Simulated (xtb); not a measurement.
# CH5ClSSi (SMILES CS[SiH2]Cl) at 5 levels

We compute a comparison of 5 runs (GFN-FF) of CH5ClSSi. 

The calculation is run with xtb 6.7.1.

1 further run of the same task is left out (set aside as unsound or not needed).

## Step 1: Starting point

The species is CH5ClSSi (9 atoms), meant as a singlet with charge 0. As SMILES, `CS[SiH2]Cl`. Geometry: relaxed at GFN2-xTB. This is one conformer, not always the lowest.

Bond lengths: C1–S2 1.824 Å, S2–Si3 2.143 Å, Si3–Cl4 2.015 Å, C1–H5 1.085 Å, C1–H6 1.084 Å, C1–H7 1.086 Å, Si3–H8 1.448 Å, Si3–H9 1.456 Å. Some angles: C1–S2–Si3 100.8°, S2–Si3–Cl4 110.6°, S2–C1–H5 109.7°, S2–C1–H6 106.7°, S2–C1–H7 109.6°, S2–Si3–H8 103.9°, S2–Si3–H9 108.7°, Cl4–Si3–H8 111.4°, Cl4–Si3–H9 107.7°, H5–C1–H6 110.1°.

## Step 2: The energy at GFN-FF (ALPB acetone) (run 1)

Contents of xtb.inp:

```
$chrg 0
$spin 0
$end
```

Contents of coord:

```
$coord
     -1.535175709123      2.191685462080      1.143964606803  c
      0.683854089980      1.927520647118     -1.479806733672  s
      1.477973699331     -2.043417550342     -1.407146764180  si
      2.581951701337     -3.123320441520      2.072613818967  cl
     -0.685441459924      1.425703874724      2.846494461524  h
     -1.920982194727      4.189447229250      1.387814865925  h
     -3.267109702343      1.192908513431      0.684780055781  h
      3.492554029011     -2.343487161671     -3.233831625288  h
     -0.827624453541     -3.417059470332     -2.014882685860  h
$end
```

Run with:

```bash
$ xtb coord --alpb acetone --gfnff -I xtb.inp --sp > coord.out 2> xtb.err
```

Standard output:

```text
* xtb version 6.7.1
[...]
      * Solvation model:               ALPB
        Solvent                        acetone
[...]
        Solvent mass                       5.8080E+01 g/mol
[...]
         ::                     SUMMARY                     ::
         :::::::::::::::::::::::::::::::::::::::::::::::::::::
         :: total energy              -0.916254748678 Eh    ::
         :: total w/o Gsolv           -0.908468439187 Eh    ::
         :: total w/o Gsasa/hb        -0.909476554868 Eh    ::
         :: gradient norm              0.049448259780 Eh/a0 ::
         ::.................................................::
         :: bond energy               -0.953875814274 Eh    ::
         :: angle energy               0.018182451804 Eh    ::
         :: torsion energy             0.000016102122 Eh    ::
         :: repulsion energy           0.045424111797 Eh    ::
         :: electrostat energy        -0.012512472948 Eh    ::
         :: dispersion energy         -0.005162082691 Eh    ::
         :: HB energy                  0.000000000000 Eh    ::
         :: XB energy                  0.000000000000 Eh    ::
         :: bonded atm energy         -0.000540734997 Eh    ::
         :: external energy            0.000000000000 Eh    ::
[...]
molecular dipole:
                 x           y           z       tot (Debye)
 q only:       -0.632       0.326      -0.371       2.038
           -------------------------------------------------
          | TOTAL ENERGY               -0.916254748678 Eh   |
          | GRADIENT NORM               0.049448259780 Eh/α |
           -------------------------------------------------
########################################################################
[WARNING] Runtime exception occurred
-1- gfnff_setup: Could not read topology file.
########################################################################
[...]
```

Standard error:

```text
normal termination of xtb
```

Run time: 0.027 s. Hardware: 1 thread of Intel Xeon Platinum 8488C (Sapphire Rapids), shared host.

## Step 3: The energy at GFN-FF (ALPB acetonitrile) (run 2)

Contents of input.inp:

```
$chrg 0
$spin 0
$end
```

coord is that of step 2.

Run with:

```bash
$ xtb coord --input input.inp --scc --gff --alpb acetonitrile | tee coord.out
```

Standard output:

```text
* xtb version 6.7.1
[...]
      * Solvation model:               ALPB
        Solvent                        acetonitrile
[...]
        Solvent mass                       4.1050E+01 g/mol
[...]
         ::                     SUMMARY                     ::
         :::::::::::::::::::::::::::::::::::::::::::::::::::::
         :: total energy              -0.914904983999 Eh    ::
         :: total w/o Gsolv           -0.908424828913 Eh    ::
         :: total w/o Gsasa/hb        -0.909671172646 Eh    ::
         :: gradient norm              0.049337145140 Eh/a0 ::
         ::.................................................::
         :: bond energy               -0.953875814274 Eh    ::
         :: angle energy               0.018182451804 Eh    ::
         :: torsion energy             0.000016102122 Eh    ::
         :: repulsion energy           0.045424111797 Eh    ::
         :: electrostat energy        -0.012468862674 Eh    ::
         :: dispersion energy         -0.005162082691 Eh    ::
         :: HB energy                  0.000000000000 Eh    ::
         :: XB energy                  0.000000000000 Eh    ::
         :: bonded atm energy         -0.000540734997 Eh    ::
         :: external energy            0.000000000000 Eh    ::
[...]
molecular dipole:
                 x           y           z       tot (Debye)
 q only:       -0.642       0.336      -0.384       2.084
           -------------------------------------------------
          | TOTAL ENERGY               -0.914904983999 Eh   |
          | GRADIENT NORM               0.049337145140 Eh/α |
           -------------------------------------------------
########################################################################
[WARNING] Runtime exception occurred
-1- gfnff_setup: Could not read topology file.
########################################################################
[...]
```

Standard error:

```text
normal termination of xtb
```

Wall time 0.027 s (1 thread of Intel Xeon Platinum 8488C (Sapphire Rapids), shared host).

Run 3 isn't shown in full; the table further down has it.

## Step 4: A single-point energy at GFN-FF (ALPB ethanol) (run 4)

xtb.inp is that of step 2.

Contents of mol.coord:

```
$coord
     -1.535175709123      2.191685462080      1.143964606803  c
      0.683854089980      1.927520647118     -1.479806733672  s
      1.477973699331     -2.043417550342     -1.407146764180  si
      2.581951701337     -3.123320441520      2.072613818967  cl
     -0.685441459924      1.425703874724      2.846494461524  h
     -1.920982194727      4.189447229250      1.387814865925  h
     -3.267109702343      1.192908513431      0.684780055781  h
      3.492554029011     -2.343487161671     -3.233831625288  h
     -0.827624453541     -3.417059470332     -2.014882685860  h
$end
```

Run with:

```bash
$ xtb mol.coord --alpb ethanol --gff -I xtb.inp > out.txt
```

Standard output:

```text
* xtb version 6.7.1
[...]
      * Solvation model:               ALPB
        Solvent                        ethanol
[...]
        Solvent mass                       4.6070E+01 g/mol
[...]
         ::                     SUMMARY                     ::
         :::::::::::::::::::::::::::::::::::::::::::::::::::::
         :: total energy              -0.915429538073 Eh    ::
         :: total w/o Gsolv           -0.908249763041 Eh    ::
         :: total w/o Gsasa/hb        -0.910003176269 Eh    ::
         :: gradient norm              0.049344727393 Eh/a0 ::
         ::.................................................::
         :: bond energy               -0.953875814274 Eh    ::
         :: angle energy               0.018182451804 Eh    ::
         :: torsion energy             0.000016102122 Eh    ::
         :: repulsion energy           0.045424111797 Eh    ::
         :: electrostat energy        -0.012293796803 Eh    ::
         :: dispersion energy         -0.005162082691 Eh    ::
         :: HB energy                  0.000000000000 Eh    ::
         :: XB energy                  0.000000000000 Eh    ::
         :: bonded atm energy         -0.000540734997 Eh    ::
         :: external energy            0.000000000000 Eh    ::
[...]
molecular dipole:
                 x           y           z       tot (Debye)
 q only:       -0.682       0.373      -0.387       2.208
           -------------------------------------------------
          | TOTAL ENERGY               -0.915429538073 Eh   |
          | GRADIENT NORM               0.049344727393 Eh/α |
           -------------------------------------------------
########################################################################
[WARNING] Runtime exception occurred
-1- gfnff_setup: Could not read topology file.
########################################################################
[...]
```

Standard error:

```text
normal termination of xtb
```

It took 0.031 s on 1 thread of Intel Xeon Platinum 8488C (Sapphire Rapids), shared host.

## Step 5: The energy at GFN-FF (ALPB octanol) (run 5)

Contents of xcontrol:

```
$chrg 0
$spin 0
$end
```

coord is that of step 3.

Run with:

```bash
$ xtb coord --sp --gfnff --input xcontrol --alpb octanol | tee run.log
```

Standard output:

```text
* xtb version 6.7.1
[...]
      * Solvation model:               ALPB
        Solvent                        octanol
[...]
        Solvent mass                       1.3023E+02 g/mol
[...]
         ::                     SUMMARY                     ::
         :::::::::::::::::::::::::::::::::::::::::::::::::::::
         :: total energy              -0.913558058735 Eh    ::
         :: total w/o Gsolv           -0.908273697487 Eh    ::
         :: total w/o Gsasa/hb        -0.909811537649 Eh    ::
         :: gradient norm              0.049264500553 Eh/a0 ::
         ::.................................................::
         :: bond energy               -0.953875814274 Eh    ::
         :: angle energy               0.018182451804 Eh    ::
         :: torsion energy             0.000016102122 Eh    ::
         :: repulsion energy           0.045424111797 Eh    ::
         :: electrostat energy        -0.012317731248 Eh    ::
         :: dispersion energy         -0.005162082691 Eh    ::
         :: HB energy                  0.000000000000 Eh    ::
         :: XB energy                  0.000000000000 Eh    ::
         :: bonded atm energy         -0.000540734997 Eh    ::
         :: external energy            0.000000000000 Eh    ::
[...]
molecular dipole:
                 x           y           z       tot (Debye)
 q only:       -0.675       0.355      -0.371       2.155
           -------------------------------------------------
          | TOTAL ENERGY               -0.913558058735 Eh   |
          | GRADIENT NORM               0.049264500553 Eh/α |
           -------------------------------------------------
########################################################################
[WARNING] Runtime exception occurred
-1- gfnff_setup: Could not read topology file.
########################################################################
[...]
```

Standard error:

```text
normal termination of xtb
```

Wall time 0.026 s (1 thread of Intel Xeon Platinum 8488C (Sapphire Rapids), shared host).

## Step 6: All runs side by side

| run | level | energy (Eh) | dipole moment (D) | dispersion energy (kJ/mol) | solvation energy (kJ/mol) | wall time |
| --- | --- | --- | --- | --- | --- | --- |
| 1 | GFN-FF (ALPB acetone) | -0.916255 | 2.04 | -13.55 | -20.4 | 0.027 s |
| 2 | GFN-FF (ALPB acetonitrile) | -0.914905 | 2.08 | -13.55 | -17.0 | 0.027 s |
| 3 | GFN-FF (ALPB cs2) | -0.915306 | 1.97 | -13.55 | -17.8 | 0.027 s |
| 4 | GFN-FF (ALPB ethanol) | -0.915430 | 2.21 | -13.55 | -18.9 | 0.031 s |
| 5 | GFN-FF (ALPB octanol) | -0.913558 | 2.15 | -13.55 | -13.9 | 0.026 s |

## Step 7: Outcome

```
                                  quantity          value
     run 5: steric energy (arbitrary zero)    -0.91356 Eh
run 5: dipole moment (from atomic charges)         2.15 D
                  run 5: dispersion energy  -13.55 kJ/mol
         run 5: solvent term in the energy   -13.9 kJ/mol
```

What this shows: Over the runs the total energy spans 0.073 eV. All runs together took 0.14 s, the longest 0.031 s.
